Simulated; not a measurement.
# ZnCd3O4: the cost of one run

Computed with an electronic-structure code (DFT PBE, scalar-relativistic, plane waves, PAW, unless a step's input says otherwise).

1 further run of the same task is left out (it didn't finish).

## Step 1: The starting structure

The structure is cubic, space group Pm-3m (No. 221). The conventional cell has a = 4.683 Å, b = 4.683 Å, c = 4.683 Å, α = 90.00°, β = 90.00°, γ = 90.00°. Zn (site symmetry m-3m) is surrounded by 6 O at 2.34 Å. Cd (site symmetry 4/mmm) has 6 O at 2.34 Å as nearest neighbours. O (site symmetry 4/mmm) has 2 Zn at 2.34 Å and 4 Cd at 2.34 Å as nearest neighbours. Around O (site symmetry m-3m) lie 6 Cd at 2.34 Å.

Coordinates:

```cif
data_structure
_symmetry_space_group_name_H-M 'Pm-3m'
_symmetry_Int_Tables_number 221
_cell_length_a 4.6828
_cell_length_b 4.6828
_cell_length_c 4.6828
_cell_angle_alpha 90.000
_cell_angle_beta 90.000
_cell_angle_gamma 90.000
_cell_volume 102.69
loop_
_atom_site_label
_atom_site_type_symbol
_atom_site_symmetry_multiplicity
_atom_site_Wyckoff_symbol
_atom_site_fract_x
_atom_site_fract_y
_atom_site_fract_z
_atom_site_occupancy
Zn1 Zn 1 b 0.50000 0.50000 0.50000 1
Cd1 Cd 3 d 0.50000 0.00000 0.00000 1
O1 O 3 c 0.00000 0.50000 0.50000 1
O2 O 1 a 0.00000 0.00000 0.00000 1
```

It is the end of an earlier relaxation with the same method, from a generated guess; it is a trial structure. At a tolerance of 0.05 Å it has space group Pm-3m (No. 221); it has 12.84 Å³/atom, an uncorrected energy of -1.01 eV/atom over the elements.

## Step 2: Static run: bands, density of states and charges

input.yaml reads:

```yaml
crystal:
  lattice:
    - [4.6828292447, 0.0, 0.0]
    - [0.0, 4.6828292447, 0.0]
    - [0.0, 0.0, 4.6828292447]
  atoms:
    - { symbol: Zn, position: [0.5, 0.5, 0.5] }
    - { symbol: Cd, position: [0.5, 0.0, 0.0] }
    - { symbol: Cd, position: [0.0, 0.0, 0.5] }
    - { symbol: Cd, position: [0.0, 0.5, 0.0] }
    - { symbol: O, position: [0.0, 0.5, 0.5] }
    - { symbol: O, position: [0.5, 0.5, 0.0] }
    - { symbol: O, position: [0.0, 0.0, 0.0] }
    - { symbol: O, position: [0.5, 0.0, 0.5] }
basis:
  ecutwfc: 420
kpoints:
  mp_grid: { grid: [8, 8, 8] }
  band_path:
    path:
      - [[0.0, 0.0, 0.0], [0.0, 0.5, 0.0], [0.5, 0.5, 0.0], [0.0, 0.0, 0.0], [0.5, 0.5, 0.5], [0.0, 0.5, 0.0]]
      - [[0.5, 0.5, 0.5], [0.5, 0.5, 0.0]]
    npoints: 14
hamiltonian:
  xc: pbe
scf:
  occupations: { method: gaussian, width: 0.1 }
  n_extra_bands: 20
output:
  forces: true
  stress: true
  eigenvalues: true
  populations: true
  dos: { projected: true, de: 0.02, nscf_kmesh: { grid: [10, 10, 10] } }
  bader: true
  write_density: true
  write_potential: true
  elf: true
  volumetric_format: npy
```

On the command line:

```console
$ dft run input.yaml --threads 1 --pin off --max-ram 2560MiB --backend cpu --events-out ev --progress --plain --runs-dir out
```

**Question.** How long does this run take on 1 thread of Intel Xeon at 2.50GHz (Skylake/Cascade Lake), shared host, and how much memory does it need?

About 3.2 min, with a peak of 0.62 GiB.
